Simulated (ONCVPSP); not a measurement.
# Cu: generating and testing an ONCV potential

Aim: build the potential from the settings below, then test how well it stands in for the atom: other configurations, scattering, ghost states and the plane-wave cutoff that it needs.

Method: ONCVPSP 4.0.1.1 (patched build), PBE, scalar-relativistic.

15 further runs of the same task are left out: 4 that didn't finish, 11 set aside as unsound or not needed.

## Step 1: The atom and the settings

Typed settings, in words:

* element: copper (Cu, Z = 29)
* type: optimised norm-conserving Vanderbilt (ONCV)
* frozen core: [Ne]
* valence charge: 19
* reference configuration: 3s2 3p6 3d10 4s1
* partial waves: 3s+4s: rc 1.00 bohr, ncon 4, nbas 7, qcut 11.9 1/bohr, 2 projectors; 3p: rc 0.95 bohr, ncon 4, nbas 7, qcut 11.6 1/bohr, 2 projectors, debl 0.5 Ha; 3d: rc 1.10 bohr, ncon 4, nbas 8, qcut 14.5 1/bohr, 3 projectors, debl 2.9 Ha; f scattering state at 0.24 Ha: rc 0.90 bohr, ncon 5, nbas 9, qcut 12.7 1/bohr, 2 projectors, debl 3.1 Ha
* local potential: polynomial inside 0.75 bohr (lpopt 5, dvloc0 0 Ha)
* core correction: Teter function, fcfact 3.25, rcfact 1.65

The outer shells as boxes (Hund's rule for the drawing; the calculation is spin-unpolarised):

```
[Ne] core
3s [↑↓]
3p [↑↓][↑↓][↑↓]
3d [↑↓][↑↓][↑↓][↑↓][↑↓]
4s [↑ ]
```

An earlier all-electron run gives the scale for the radii.

All-electron outer shells of the reference configuration (PBE, scalar-relativistic, ld1.x):

| shell | level (eV) | outermost node (bohr) | outermost maximum (bohr) |
| --- | --- | --- | --- |
| 2p | -916.98 | – | 0.16 |
| 3s | -114.70 | 0.29 | 0.61 |
| 3p | -72.14 | 0.26 | 0.62 |
| 3d | -5.04 | – | 0.60 |
| 4s | -4.61 | 0.89 | 2.27 |
| 4p | -0.70 | 0.97 | 3.65 |

## Step 2: Generating the potential

File Cu.dat:

```
# ATOM AND REFERENCE CONFIGURATION
# atsym  z   nc   nv     iexc    psfile
  Cu 29.00    3    4        4      upf
#
#   n    l    f
    1    0    2.00
    2    0    2.00
    2    1    6.00
    3    0    2.00
    3    1    6.00
    3    2   10.00
    4    0    1.00
#
# PSEUDOPOTENTIAL AND OPTIMIZATION
# lmax
    3
#
#   l,   rc,      ep,       ncon, nbas, qcut
    0    1.00    0.00    4    7   11.90
    1    0.95    0.00    4    7   11.60
    2    1.10    0.00    4    8   14.50
    3    0.90    0.24    5    9   12.70
#
# LOCAL POTENTIAL
# lloc, lpopt,  rc(5),   dvloc0
    4    5    0.75    0.00
#
# VANDERBILT-KLEINMAN-BYLANDER PROJECTORs
# l, nproj, debl
    0    2    0.40
    1    2    0.50
    2    3    2.90
    3    2    3.10
#
# MODEL CORE CHARGE
# icmod, fcfact, rcfact
    3    3.25    1.65
#
# LOG DERIVATIVE ANALYSIS
# epsh1, epsh2, depsh
   -6.00    5.00    0.04
#
# OUTPUT GRID
# rlmax, drl
    6.00    0.01
#
# TEST CONFIGURATIONS
# ncnf
    4
# nvcnf
#   n    l    f
    4
    3    0    2.00
    3    1    6.00
    3    2   10.00
    4    0    0.00
#
    4
    3    0    2.00
    3    1    6.00
    3    2    9.00
    4    0    0.00
#
    4
    3    0    2.00
    3    1    6.00
    3    2    8.00
    4    0    0.00
#
    4
    3    0    1.00
    3    1    6.00
    3    2   10.00
    4    0    1.00
#
```

The run is started by

```bash
$ oncvpsp.x < Cu.dat > Cu.out
```

The output, Cu.out (without the consistency checks and plot data):

```text
ONCVPSP  (Optimized Norm-Conservinng Vanderbilt PSeudopotential)
scalar-relativistic version 4.0.1.1, modified

#   n    l    f        energy (Ha)
    1    0    2.00    -3.2527452E+02
    2    0    2.00    -3.9045224E+01
    2    1    6.00    -3.3698282E+01
    3    0    2.00    -4.2152924E+00
    3    1    6.00    -2.6512387E+00
    3    2   10.00    -1.8516466E-01
    4    0    1.00    -1.6941097E-01

Reference configufation results
  iterations    31
  all-electron total energy (Ha)   -1.65484922D+03

Begin loop to  construct optimized pseudo wave functions
and semi-local pseudopoentials for all angular momenta

Calculating optimized projector #   1

 for l=   0

    Fraction of norm inside rc  0.863836
    Optimizing pswf for qcut=  11.90 a_B^-1,  ecut=  70.84 Ha
    Residual kinetic energy error=  1.16D-05 Ha

    Energy error per electron        Cutoff
         Ha          eV             Ha
         0.01000     0.27211       43.23
         0.00100     0.02721       54.70
         0.00010     0.00272       63.14
         0.00001     0.00027       71.98

Calculating optimized projector #   2

 for l=   0

    Fraction of norm inside rc  0.022430
    Optimizing pswf for qcut=  11.90 a_B^-1,  ecut=  70.84 Ha
    Residual kinetic energy error=  2.92D-06 Ha

    Energy error per electron        Cutoff
         Ha          eV             Ha
         0.01000     0.27211       26.15
         0.00100     0.02721       44.43
         0.00010     0.00272       56.74
         0.00001     0.00027       66.18

WARNING wellstate: negative energy specified for n= 4 l=  1
WARNING scattering state with energy  0.25000000
WARNING will be used for the first projector

   Wellstate for l =  1  n =  4
     eigenvalue =   0.2500
     asymptotic potential =   0.7500
     half-point radius =  3.5422

Calculating optimized projector #   1

 for l=   1

    Fraction of norm inside rc  0.776135
    Optimizing pswf for qcut=  11.59 a_B^-1,  ecut=  67.19 Ha
    Residual kinetic energy error=  4.54D-06 Ha

    Energy error per electron        Cutoff
         Ha          eV             Ha
         0.01000     0.27211       35.55
         0.00100     0.02721       44.69
         0.00010     0.00272       51.93
         0.00001     0.00027       59.18

Calculating optimized projector #   2

 for l=   1

    Fraction of norm inside rc  0.033248
    Optimizing pswf for qcut=  11.59 a_B^-1,  ecut=  67.19 Ha
    Residual kinetic energy error=  1.96D-06 Ha

    Energy error per electron        Cutoff
         Ha          eV             Ha
         0.01000     0.27211       25.28
         0.00100     0.02721       35.95
         0.00010     0.00272       44.73
         0.00001     0.00027       51.87

   Wellstate for l =  2  n =  5
     eigenvalue =   2.7148
     asymptotic potential =   3.2148
     half-point radius =  3.0248

   Wellstate for l =  2  n =  6
     eigenvalue =   5.6148
     asymptotic potential =   6.1148
     half-point radius =  2.7892

Calculating optimized projector #   1

 for l=   2

    Fraction of norm inside rc  0.656425
    Optimizing pswf for qcut=  14.50 a_B^-1,  ecut= 105.10 Ha
    Residual kinetic energy error=  1.68D-05 Ha

    Energy error per electron        Cutoff
         Ha          eV             Ha
         0.01000     0.27211       68.63
         0.00100     0.02721       81.70
         0.00010     0.00272       91.86
         0.00001     0.00027      235.37

Calculating optimized projector #   2

 for l=   2

    Fraction of norm inside rc  0.061714
    Optimizing pswf for qcut=  14.50 a_B^-1,  ecut= 105.10 Ha
    Residual kinetic energy error=  4.42D-06 Ha

    Energy error per electron        Cutoff
         Ha          eV             Ha
         0.01000     0.27211       64.66
         0.00100     0.02721       80.55
         0.00010     0.00272       92.17
         0.00001     0.00027      101.71

Calculating optimized projector #   3

 for l=   2

    Fraction of norm inside rc  0.060313
    Optimizing pswf for qcut=  14.50 a_B^-1,  ecut= 105.10 Ha
    Residual kinetic energy error=  2.16D-05 Ha

    Energy error per electron        Cutoff
         Ha          eV             Ha
         0.01000     0.27211       70.55
         0.00100     0.02721       86.37
         0.00010     0.00272       98.31
         0.00001     0.00027      110.81

   Wellstate for l =  3  n =  4
     eigenvalue =   0.2400
     asymptotic potential =   0.7400
     half-point radius = 12.8169

   Wellstate for l =  3  n =  5
     eigenvalue =   3.3400
     asymptotic potential =   3.8400
     half-point radius =  2.9842

Calculating optimized projector #   1

 for l=   3

    Fraction of norm inside rc  0.000002
    Optimizing pswf for qcut=  12.70 a_B^-1,  ecut=  80.62 Ha
    Residual kinetic energy error=  2.79D-09 Ha

    Energy error per electron        Cutoff
         Ha          eV             Ha
         0.01000     0.27211        0.47
         0.00100     0.02721        0.92
         0.00010     0.00272        2.13
         0.00001     0.00027        7.15

Calculating optimized projector #   2

 for l=   3

    Fraction of norm inside rc  0.016294
    Optimizing pswf for qcut=  12.70 a_B^-1,  ecut=  80.62 Ha
    Residual kinetic energy error=  4.49D-05 Ha

    Energy error per electron        Cutoff
         Ha          eV             Ha
         0.01000     0.27211       25.82
         0.00100     0.02721       50.93
         0.00010     0.00272       73.79
         0.00001     0.00027       95.52

Construct Vanderbilt / Kleinmman-Bylander projectors

B matrix Hermiticity error, ll=   0
   1   2    4.3678E-04

  Orthonormal projector coefficients  2.5004E+01  3.6205E+00

B matrix Hermiticity error, ll=   1
   1   2    3.4324E-04

  Orthonormal projector coefficients  9.0303E+00  1.5112E+00

B matrix Hermiticity error, ll=   2
   1   2   -3.2287E-04
   1   3    5.0239E-04
   2   3    1.4108E-04

  Orthonormal projector coefficients -1.5966E+01 -7.5625E+00 -1.8286E+00

B matrix Hermiticity error, ll=   3
   1   2    2.0697E-07

  Orthonormal projector coefficients -2.9777E+01 -2.5150E+00

Model core correction analysis
  based on d2Exc/dn_idn_j

d2excae - all-electron derivatives

   -4.338144D-02   -4.014180D-02   -2.757816D-02   -1.541291D-03
   -4.014198D-02   -3.848482D-02   -2.725529D-02   -1.864240D-03
   -2.757852D-02   -2.725551D-02   -2.460790D-02   -7.274296D-03
   -1.541147D-03   -1.863896D-03   -7.272240D-03   -3.482237D-02

d2excps - pseudofunction derivatives with no core correction

   -4.415316D-02   -4.121227D-02   -3.018672D-02   -1.654785D-03
   -4.121237D-02   -3.925436D-02   -2.981733D-02   -1.954729D-03
   -3.018707D-02   -2.981751D-02   -2.594622D-02   -7.346047D-03
   -1.654540D-03   -1.954387D-03   -7.343992D-03   -3.483261D-02

rms 2nd derivative error    1.415537E-03

rmatch, rhocmatch    0.3542   73.7044

Teter function model core charge with specified parameters

d2excps - pseudofunction derivatives with core correction

   -3.833249D-02   -3.672124D-02   -2.796410D-02   -1.351837D-03
   -3.672129D-02   -3.554982D-02   -2.778477D-02   -1.722668D-03
   -2.796428D-02   -2.778490D-02   -2.465276D-02   -7.231758D-03
   -1.351677D-03   -1.722315D-03   -7.229702D-03   -3.481724D-02

rms 2nd derivative error    1.911862E-03

Pseudoatom total energy -195.927713

Diagnostic tests using Vanderbilt-Kleinman-Bylander pseudopotentials
  1 or more projectors used as specified by nproj input data

   l    rcore       rmatch      e in        delta e   norm test  slope test

   0   1.0029254   1.0333764  -4.2152924  -0.0000067   1.0002305   1.0002386
   0   1.0029254   1.0333764  -0.1694110   0.0000086   1.0000977   1.0000818

   1   0.9503571   0.9792120  -2.6512387  -0.0000221   1.0002066   1.0002487
   1   0.9503571   0.9792120   0.2500000   0.0000470   1.0004598   1.0004598

   2   1.1036626   1.1371722  -0.1851647  -0.0000196   1.0001422   1.0001228
   2   1.1036626   1.1371722   2.7148353   0.0000315   1.0003766   1.0003766
   2   1.1036626   1.1371722   5.6148353   0.0001825   1.0004385   1.0004385

   3   0.9005441   0.9278866   0.2400000   0.0001097   1.0001314   1.0001314
   3   0.9005441   0.9278866   3.3400000   0.0001961   1.0002172   1.0002172

 Testing for bound ghosts
   n   l    E NL Schr. Eq   E Basis Diag.   E Cutoff

   1   0       -4.215299       -4.215253    188.04
   2   0       -0.169402        0.271109    188.04

   2   1       -2.651261       -2.650599    246.52

   3   2       -0.185184       -0.169772    363.70

 Testing for highly-localized positive-energy ghosts
       l    <radius>/rc     E Basis Diag.   E Cutoff

Test configuration 0

   n   l     f        eae           eps        diff
   1   0  2.0000 -325.27451999
   2   0  2.0000  -39.04522397
   2   1  6.0000  -33.69828223
   3   0  2.0000   -4.21529237   -4.21529902   -6.65D-06
   3   1  6.0000   -2.65123870   -2.65126078   -2.21D-05
   3   2 10.0000   -0.18516466   -0.18518426   -1.96D-05
   4   0  1.0000   -0.16941097   -0.16940234    8.63D-06

    Total energies and differences
      AE_ref= -1.65484922D+03  AE_tst= -1.65484922D+03  dif=  0.00D+00
      PS_ref= -1.95927713D+02  PS_tst= -1.95927713D+02  dif=  4.26D-13
      PSP excitation error= -4.26D-13

Test configuration 1

   n   l     f        eae           eps        diff
   1   0  2.0000 -325.59186900
   2   0  2.0000  -39.35290449
   2   1  6.0000  -34.00678728
   3   0  2.0000   -4.53200588   -4.53161179    3.94D-04
   3   1  6.0000   -2.96913099   -2.96871123    4.20D-04
   3   2 10.0000   -0.50194273   -0.50199218   -4.94D-05

    Total energies and differences
      AE_ref= -1.65484922D+03  AE_tst= -1.65454971D+03  dif=  3.00D-01
      PS_ref= -1.95927713D+02  PS_tst= -1.95628293D+02  dif=  2.99D-01
      PSP excitation error=  9.30D-05

Test configuration 2

   n   l     f        eae           eps        diff
   1   0  2.0000 -326.21755518
   2   0  2.0000  -39.99094519
   2   1  6.0000  -34.64342349
   3   0  2.0000   -5.15541721   -5.15543482   -1.76D-05
   3   1  6.0000   -3.58743895   -3.58752190   -8.29D-05
   3   2  9.0000   -1.08881248   -1.08883953   -2.70D-05

    Total energies and differences
      AE_ref= -1.65484922D+03  AE_tst= -1.65376575D+03  dif=  1.08D+00
      PS_ref= -1.95927713D+02  PS_tst= -1.94844206D+02  dif=  1.08D+00
      PSP excitation error= -3.80D-05

Test configuration 3

psatom: WARNING lschvkbb convergence error n,l,iter=   3   2   3
ea(ii),et,emin,emax -1.851843E-01 -2.037027E-01 -2.037027E-01 -2.037027E-01
run_config: WARNING for fully non-local PS atom, stg. 1
 WARNING no output for configuration 4

Test configuration 4

   n   l     f        eae           eps        diff
   1   0  2.0000 -326.01798412
   2   0  2.0000  -39.67182479
   2   1  6.0000  -34.33460097
   3   0  1.0000   -4.80149043   -4.80422902   -2.74D-03
   3   1  6.0000   -3.23221452   -3.23288853   -6.74D-04
   3   2 10.0000   -0.72857784   -0.72929983   -7.22D-04
   4   0  1.0000   -0.50270276   -0.50243217    2.71D-04

    Total energies and differences
      AE_ref= -1.65484922D+03  AE_tst= -1.65035718D+03  dif=  4.49D+00
      PS_ref= -1.95927713D+02  PS_tst= -1.91433492D+02  dif=  4.49D+00
      PSP excitation error= -2.18D-03
```

Wall time 8.8 s (1 thread of Neoverse-N1, shared host).

The projector energies used in the p channel were -2.651, 0.250 Ha; the program set a typed value aside.

Partial waves on a coarse radial grid (AE all-electron, PS pseudo):

| r (bohr) | 3s AE | 3s PS |
| --- | --- | --- |
| 0.055 | 0.1663 | 0.1017 |
| 0.110 | -0.4922 | 0.2108 |
| 0.165 | -0.7053 | 0.3325 |
| 0.220 | -0.5029 | 0.4687 |
| 0.275 | -0.1034 | 0.6165 |
| 0.330 | 0.3293 | 0.7692 |
| 0.385 | 0.7064 | 0.9169 |
| 0.440 | 0.9926 | 1.0488 |
| 0.495 | 1.1827 | 1.1549 |
| 0.550 | 1.2869 | 1.2275 |
| 0.605 | 1.3231 | 1.2634 |
| 0.660 | 1.3078 | 1.2625 |
| 0.715 | 1.2568 | 1.2287 |
| 0.770 | 1.1826 | 1.1685 |
| 0.825 | 1.0950 | 1.0894 |
| 0.880 | 1.0012 | 0.9996 |
| 0.935 | 0.9063 | 0.9060 |
| 0.990 | 0.8139 | 0.8137 |
| 1.045 | 0.7260 | 0.7258 |
| 1.100 | 0.6441 | 0.6440 |
| 1.155 | 0.5689 | 0.5688 |
| 1.210 | 0.5005 | 0.5004 |
| 1.265 | 0.4390 | 0.4388 |
| 1.320 | 0.3839 | 0.3838 |
| 1.375 | 0.3349 | 0.3349 |
| 1.430 | 0.2916 | 0.2916 |

Densities times 4π (e/bohr³); a dash where the program caps the true core:

| r (bohr) | pseudo valence | true core | model core |
| --- | --- | --- | --- |
| 0.055 | 8.575 | – | 232.9 |
| 0.165 | 23.71 | – | 185.8 |
| 0.275 | 52.79 | 279.2 | 117.1 |
| 0.385 | 78.17 | 43.17 | 56.89 |
| 0.495 | 81.2 | 6.017 | 20.37 |
| 0.605 | 64.44 | 0.8123 | 4.926 |
| 0.715 | 42.95 | 0.1077 | 0.6451 |
| 0.825 | 26.3 | 0.01433 | 0.0183 |
| 0.935 | 15.86 | 0.001912 | 0.003917 |
| 1.045 | 9.734 | 0.0002574 | 0.002667 |
| 1.155 | 6.105 | 3.529e-05 | 2.351e-05 |
| 1.265 | 3.924 | 4.845e-06 | 0.0002231 |
| 1.375 | 2.599 | 7.255e-07 | 7.614e-05 |

## Step 3: The configuration tests of the same run

1 test gave no usable energy difference (3s2 3p6 3d8 4s0).

Excitation and ionisation energies from 3s2 3p6 3d10 4s1, with the error of the potential.

```tsv
valence configuration	charge	ΔE all-electron (eV)	error AE − PS (meV)
3s2 3p6 3d10 4s0	+1	8.150	+2.5
3s2 3p6 3d9 4s0	+2	29.483	-1.0
3s1 3p6 3d10 4s1	+1	122.235	-59
```

## Step 4: Scattering by logarithmic derivatives

Taken from the files of the generation run. The phase is arctan(r·R′/R) of the radial function R, unwrapped, with energies in Ha. A pole is an energy at which the radial function vanishes at the test radius. The pseudo phase is shifted by a multiple of π to meet the all-electron one at the reference energy. Levels narrower than the energy grid can be missing from the poles. The last column is the largest difference on the grid between −0.5 and +0.5 Ha.

| channel | radius (bohr) | reference (Ha) | poles AE | poles PS | window around the reference with phases within 0.05 rad (Ha) | largest difference near zero (rad) |
| --- | --- | --- | --- | --- | --- | --- |
| s | 1.01 | -0.17 | -2.20 | -2.20 | the whole range | 0.000 |
| p | 0.96 | -2.65 | 0.15 | 0.15 | the whole range | 0.000 |
| d | 1.12 | -0.19 | 1.31 | 1.31 | the whole range | 0.000 |
| f | 0.91 | 0.24 | none | none | the whole range | 0.000 |

Phases (rad) along the scan:

| E (Ha) | f AE | f PS | d AE | d PS |
| --- | --- | --- | --- | --- |
| -5.96 | 1.256 | 1.256 | 1.218 | 1.218 |
| -5.40 | 1.245 | 1.245 | 1.192 | 1.192 |
| -4.84 | 1.234 | 1.234 | 1.159 | 1.159 |
| -4.28 | 1.220 | 1.220 | 1.117 | 1.117 |
| -3.72 | 1.206 | 1.206 | 1.060 | 1.060 |
| -3.16 | 1.190 | 1.190 | 0.979 | 0.979 |
| -2.60 | 1.172 | 1.172 | 0.854 | 0.854 |
| -2.04 | 1.152 | 1.152 | 0.639 | 0.639 |
| -1.48 | 1.129 | 1.129 | 0.235 | 0.235 |
| -0.92 | 1.103 | 1.103 | -0.410 | -0.410 |
| -0.36 | 1.072 | 1.072 | -0.966 | -0.966 |
| 0.20 | 1.037 | 1.037 | -1.276 | -1.276 |
| 0.76 | 0.995 | 0.995 | -1.454 | -1.454 |
| 1.32 | 0.945 | 0.945 | -1.572 | -1.572 |
| 1.88 | 0.884 | 0.884 | -1.665 | -1.665 |
| 2.44 | 0.810 | 0.810 | -1.747 | -1.747 |
| 3.00 | 0.717 | 0.717 | -1.831 | -1.831 |
| 3.56 | 0.601 | 0.601 | -1.928 | -1.928 |
| 4.12 | 0.455 | 0.455 | -2.052 | -2.052 |
| 4.68 | 0.275 | 0.275 | -2.229 | -2.229 |

## Step 5: Plane-wave cutoff and ghosts

Read off the output, the cutoffs (Ha) at which the residual kinetic energy of the hardest occupied pseudo-wave falls to 1 and 0.1 mHa per electron: 82 Ha and 92 Ha.

The program's own ghost test: no bound ghost flagged; no localised positive-energy state flagged.

Cutoff (Ha) at which the first wave of each channel reaches a given error (Ha per electron):

| error | s | p | d | f |
| --- | --- | --- | --- | --- |
| 1.0e-02 | 43.2 | 35.6 | 68.6 | 0.5 |
| 3.2e-03 | 49.4 | 40.4 | 75.5 | 0.7 |
| 1.0e-03 | 54.7 | 44.7 | 81.7 | 0.9 |
| 3.2e-04 | 59.2 | 48.5 | 86.8 | 1.3 |
| 1.0e-04 | 63.1 | 51.9 | 91.9 | 2.1 |
| 3.2e-05 | 67.2 | 55.7 | 97.4 | 3.7 |
| 1.0e-05 | 72.0 | 59.2 | 235.4 | 7.2 |

## Step 6: Results

| quantity | value |
| --- | --- |
| cutoffs for 1 and 0.1 mHa per electron, occupied waves | 82 Ha and 92 Ha |
| bound ghosts | none found |
| GHOST(+) flags | none at low energy |
| largest test error (AE − PS) | -59 meV, for 3s1 3p6 3d10 4s1 (1 test unsolved) |
| largest phase difference near zero energy, channels read | 0.000 rad |
| rms error of d²Exc/dn², without and with the model core | 1.42 and 1.91 mHa |
| projector energies reset by the program | p: -2.651, 0.250 Ha |

By total energies transferability is fair where solved: the largest error is 59 meV on 122.2 eV, for 3s1 3p6 3d10 4s1. That test lies far up in energy; among those under 40 eV, nearer to bonding, the largest error is 2.5 meV. Of the tests 1 gave no usable energy difference, which is a warning in itself. By its cutoff, 82 Ha for the looser tolerance, it is very hard. At the looser tolerance the 3d wave is the slowest; 3s needs 55 Ha. It is free of bound ghosts as far as tested. Near zero energy the phases of the channels with partial waves agree within 0.001 rad. These are tests on the free atom; a crystal test is still owed.
